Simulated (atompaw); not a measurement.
**A PAW (atompaw) potential for Tm, from input to tests**

Do these settings give a usable potential? It is generated, then checked for scattering, ghosts and hardness.

Method: atompaw 4.2.0.5, LDA (PW92), scalar-relativistic.

### Step 1. Settings

Typed settings, in words:

- element: thulium (Tm, Z = 69)
- type: PAW
- frozen core: [Kr]
- valence charge: 33
- reference configuration: 4d10 4f13 5s2 5p6 5d0 6s1.5 6p0.5
- partial waves: 5s (bound): rc 2.00 bohr; 6s (bound): rc 2.00 bohr; 5p (bound): rc 2.00 bohr; 6p (bound): rc 2.00 bohr; 4d (bound): rc 0.75 bohr; 5d (bound, empty): rc 2.00 bohr; 4f (bound): rc 0.90 bohr; 4f channel at 0.15 Ry: rc 0.90 bohr
- local potential: troulliermartins scheme with l = 4 at 0.5 Ry, radius 1.90 bohr
- core correction: smooth core density matched at 1.60 bohr
- augmentation charge: sinc compensation charge, radius 1.75 bohr; PAW radius 2.00 bohr; waves and projectors: custom rrkj vanderbiltortho

An earlier all-electron run gives the scale for the radii.

All-electron outer shells of the reference configuration (LDA (PW92), scalar-relativistic, ld1.x):

| shell | level (eV) | outermost node (bohr) | outermost maximum (bohr) |
| --- | --- | --- | --- |
| 4s | -442.61 | 0.26 | 0.46 |
| 4p | -326.47 | 0.26 | 0.49 |
| 4d | -172.26 | 0.24 | 0.50 |
| 5s | -54.38 | 0.59 | 1.10 |
| 5p | -27.88 | 0.64 | 1.26 |
| 6s | -4.51 | 1.49 | 3.21 |
| 4f | -4.12 | – | 0.49 |
| 6p | -1.55 | 1.83 | 4.61 |
| 5d | -1.53 | 0.72 | 2.07 |

### Step 2. The generation run

Contents of Tm.input:

```
Tm 69
LDA-PW scalarrelativistic loggrid 2001 logderivrange -15 5 501
6 6 5 4 0 0
6 0 1.5
6 1 0.5
5 2 0
4 3 13
0 0 0
c
c
c
c
v
v
c
c
c
v
v
c
v
v
v
3
2.00 1.75 1.90 1.60
n
n
n
y
0.15
n
custom rrkj vanderbiltortho sinc
4 0.5 troulliermartins
2.00
2.00
2.00
2.00
0.75
2.00
0.90
0.90
PWSCFOUT
UPFDX 0.0125d0 UPFXMIN -7.d0 UPFZMESH 69.d0
END
```

The run is started by

```bash
atompaw < Tm.input > Tm.log
```

What the program wrote to the file Tm (summary file):

```text
 Completed calculations for Tm (AE)

 Exchange-correlation type: LDA, Perdew-Wang correlation

 Radial integration grid is logarithmic 
 r0 =   9.8597753E-05 h =   6.8032450E-03   n =      2001 rmax =   8.0000000E+01

 Scalar relativistic calculation

 AEatom converged in  59 iterations
   nz     =  69.00
   delta  =       3.378378965333E-16

 All Electron Orbital energies:         
  n  l      occupancy      energy
  1  0      2.0000000E+00 -4.3540538E+03
  2  0      2.0000000E+00 -7.3472661E+02
  3  0      2.0000000E+00 -1.6513026E+02
  4  0      2.0000000E+00 -3.2531404E+01
  5  0      2.0000000E+00 -3.9968600E+00
  6  0      1.5000000E+00 -3.3173828E-01
  2  1      6.0000000E+00 -6.4896590E+02
  3  1      6.0000000E+00 -1.3916492E+02
  4  1      6.0000000E+00 -2.3995252E+01
  5  1      6.0000000E+00 -2.0493198E+00
  6  1      5.0000000E-01 -1.1367216E-01
  3  2      1.0000000E+01 -1.0705347E+02
  4  2      1.0000000E+01 -1.2660885E+01
  5  2      0.0000000E+00 -1.1228756E-01
  4  3      1.3000000E+01 -3.0323861E-01

 Total energy
   Total                    :   -27117.94646226899204

 ---
 Completed calculations for Tm (SC)

 Exchange-correlation type: LDA, Perdew-Wang correlation

 Radial integration grid is logarithmic 
 r0 =   9.8597753E-05 h =   6.8032450E-03   n =      2001 rmax =   8.0000000E+01

 Scalar relativistic calculation

 SCatom converged in   4 iterations
   nz     =  69.00
   delta  =       4.306341943739E-16

 Valence Electron Orbital energies:         
  n  l      occupancy      energy
   5  0      2.0000000E+00 -3.9968600E+00
   6  0      1.5000000E+00 -3.3173828E-01
   5  1      6.0000000E+00 -2.0493198E+00
   6  1      5.0000000E-01 -1.1367216E-01
   4  2      1.0000000E+01 -1.2660885E+01
   5  2      0.0000000E+00 -1.1228756E-01
   4  3      1.3000000E+01 -3.0323860E-01

 Total energy
   Total                    :   -27117.94646227436897
   Valence                  :    -1648.41580940516155

 PAW parameters: 
       lmax =            3
         rc =    2.0029475398213092     
        irc =         1459
   rc_shape =    1.7600661936180886     
    rc_vloc =    1.9097927908361341     
    rc_core =    1.6001548258842593     
   Vloc: Norm-conserving Troullier-Martins with l= 4;e=   5.0000E-01
   Projector type: RRKJ pseudization + Vanderbilt ortho.
   Sinc^2 compensation charge shape zeroed at   1.7601E+00

 Number of basis functions     8
 No.   n  nodes  l      Energy         Cp coeff         Occ
  1    5    4    0   -0.3996860E+01 -0.5395487E+01  0.2000000E+01
  2    6    5    0   -0.3317383E+00 -0.1963424E+02  0.1500000E+01
  3    5    3    1   -0.2049320E+01 -0.7622626E+01  0.6000000E+01
  4    6    4    1   -0.1136722E+00 -0.8951931E+02  0.5000000E+00
  5    4    1    2   -0.1266088E+02 -0.4222336E-01  0.1000000E+02
  6    5    2    2   -0.1122876E+00  0.5481233E+01  0.0000000E+00
  7    4    0    3   -0.3032386E+00  0.4739707E+03  0.1300000E+02
  8  999    1    3    0.1500000E+00  0.9926299E+02  0.0000000E+00

 Eigenvalues of overlap operator (in the basis of projectors):
    1        6.88371033E-02
    2        5.38899012E-01
    3        7.56935208E-01
    4        8.45685981E-01
    5        6.59640684E+01
    6        8.49173527E+01
    7        1.61646779E+02
    8        9.87305788E+03

 Orbital leakage outside PAW augmentation regions
   orb  is_core?  %out_of_sphere
   1 0    T           0.00
   2 0    T           0.00
   3 0    T           0.00
   4 0    T           0.00
   5 0    F           4.88
   6 0    F          94.54
   2 1    T           0.00
   3 1    T           0.00
   4 1    T           0.00
   5 1    F          15.15
   6 1    F          97.74
   3 2    T           0.00
   4 2    F           0.00
   5 2    F          76.43
   4 3    F           3.31

 Summary of PAW energies
   Total valence energy     :  -1648.40808232179870
   Smooth energy            :    365.11957331931524
   One center               :  -2013.52765564111405
   Smooth kinetic           :    546.23200058163752
   Vloc energy              :   -131.38998420002287
   Smooth exch-corr         :    -61.96111274923209
   One-center xc            :   -491.36805418538739
```

It took 2.2 min on 1 thread, shared host.

All-electron and pseudo partial waves u(r) = r·R(r), from the program's wave files:

```
r (bohr)    6p AE    6p PS
   0.077  -0.0147   0.0037
   0.154   0.0688   0.0144
   0.231   0.0222   0.0315
   0.308  -0.0578   0.0538
   0.385  -0.0998   0.0798
   0.462  -0.0946   0.1077
   0.538  -0.0581   0.1355
   0.615  -0.0069   0.1620
   0.692   0.0460   0.1854
   0.769   0.0930   0.2043
   0.846   0.1307   0.2177
   0.923   0.1577   0.2251
   1.000   0.1744   0.2263
   1.077   0.1818   0.2214
   1.154   0.1811   0.2109
   1.231   0.1736   0.1956
   1.308   0.1606   0.1763
   1.385   0.1433   0.1540
   1.462   0.1227   0.1295
   1.538   0.0999   0.1038
   1.615   0.0751   0.0771
   1.692   0.0491   0.0499
   1.769   0.0225   0.0227
   1.846  -0.0045  -0.0045
   1.923  -0.0314  -0.0314
   2.000  -0.0580  -0.0580
```

### Step 3. Logarithmic derivatives

Taken from the files of the generation run. The phase is arctan(r·u′/u) with u = r·R, unwrapped, with energies in Ry. A pole is an energy at which the radial function vanishes at the test radius. The pseudo phase is shifted by a multiple of π to meet the all-electron one at the reference energy. Levels narrower than the energy grid can be missing from the poles. The last column is the largest difference on the grid between −1 and +1 Ry.

| channel | radius (bohr) | reference (Ry) | poles AE | poles PS | window around the reference with phases within 0.05 rad (Ry) | largest difference near zero (rad) |
| --- | --- | --- | --- | --- | --- | --- |
| s | 2.00 | -0.33 | -3.39 | -3.39, 2.71 | below 1.3 | 0.010 |
| p | 2.00 | -0.11 | -0.84 | -0.84 | the whole range | 0.000 |
| d | 2.00 | -0.11 | -12.66, 2.94 | -12.66, 2.94 | the whole range | 0.000 |
| f | 2.00 | -0.30 | -0.15 | -0.15 | the whole range | 0.000 |

Phases (rad) along the scan:

```
E (Ry)    s AE    s PS    f AE    f PS
-15.00   1.430   1.430   1.446   1.447
-14.04   1.424   1.424   1.443   1.443
-13.08   1.417   1.417   1.438   1.438
-12.12   1.409   1.409   1.434   1.434
-11.16   1.400   1.399   1.429   1.429
-10.20   1.389   1.388   1.423   1.423
 -9.24   1.374   1.373   1.416   1.416
 -8.28   1.355   1.354   1.408   1.408
 -7.32   1.327   1.325   1.399   1.399
 -6.36   1.278   1.276   1.389   1.389
 -5.40   1.155   1.152   1.376   1.376
 -4.44  -0.030  -0.035   1.360   1.360
 -3.48  -1.548  -1.548   1.338   1.338
 -2.52  -1.698  -1.699   1.307   1.307
 -1.56  -1.777  -1.778   1.252   1.252
 -0.60  -1.855  -1.855   0.949   0.949
  0.36  -1.966  -1.967  -1.823  -1.823
  1.32  -2.179  -2.227  -1.986  -1.986
  2.28  -2.741  -3.942  -2.242  -2.241
  3.24  -3.773  -5.157  -2.994  -2.983
  4.20  -4.275  -6.199  -4.056  -4.042
```

### Step 4. Plane-wave convergence, by spherical Bessel functions

A separate test, outside the generator: the pseudo-atom's Hamiltonian at the reference potential is diagonalised in spherical Bessel functions j_l(qr) that vanish at 20 bohr, with q² up to the cutoff.

All-electron valence levels (Ry): 5s -3.9969, 6s -0.3317, 5p -2.0493, 6p -0.1137, 4d -12.6609, 5d -0.1123, 4f -0.3032. The lowest levels of each channel (Ry) by cutoff; the last column sums, over occupied levels, occupation times the distance from the level at 400 Ry. A positive value at high cutoff is not a bound level.

```
cutoff (Ry)     s #1     s #2     p #1     p #2      d #1     d #2     f #1  Σ f·Δε (mRy)
          8  -3.9610  -0.3049  -1.8934  -0.0982   -0.0646   0.0457   0.0811      132009.4
         18  -3.9965  -0.3299  -2.0475  -0.1119   -0.1098   0.0374   0.0811      130518.0
         35  -3.9968  -0.3317  -2.0493  -0.1136   -0.1123   0.0371   0.0811      130478.3
         55  -3.9969  -0.3317  -2.0493  -0.1136   -1.4987  -0.1123   0.0811      116613.8
         90  -3.9969  -0.3317  -2.0494  -0.1136  -10.2782  -0.1123   0.0810       28817.2
        140  -3.9969  -0.3317  -2.0494  -0.1136  -12.4902  -0.1123  -0.2692        2144.1
        230  -3.9969  -0.3317  -2.0494  -0.1136  -12.6560  -0.1123  -0.3017          64.1
        400  -3.9969  -0.3317  -2.0494  -0.1136  -12.6604  -0.1123  -0.3032           0.0
```

The sum stays within 10 mRy only somewhere over 300 Ry and within 1 mRy only somewhere over 300 Ry. The sum leaves out empty levels, which can need more. Ghost test: no level below the all-electron spectrum of its channel (s, p, d, f tested).

### Step 5. Summary of results

| quantity | value |
| --- | --- |
| cutoffs for 10 and 1 mRy, occupied levels | over 300 Ry and over 300 Ry |
| bound ghosts | none found |
| largest phase difference near zero energy, channels read | 0.010 rad |
| lowest eigenvalue of the overlap (Bessel basis) | 0.068 (s) |
| share of valence orbitals outside the PAW sphere | 5s 5 %, 6s 95 %, 5p 15 %, 6p 98 %, 4d 0 %, 5d 76 %, 4f 3 % |
| UPF file | written |

What this shows: It counts as very hard, with over 300 Ry needed at the looser tolerance. The Bessel-basis test finds no level below the valence levels. Near zero energy the phases of the channels with partial waves agree within 0.010 rad. These are tests on the free atom; a crystal test is still owed.
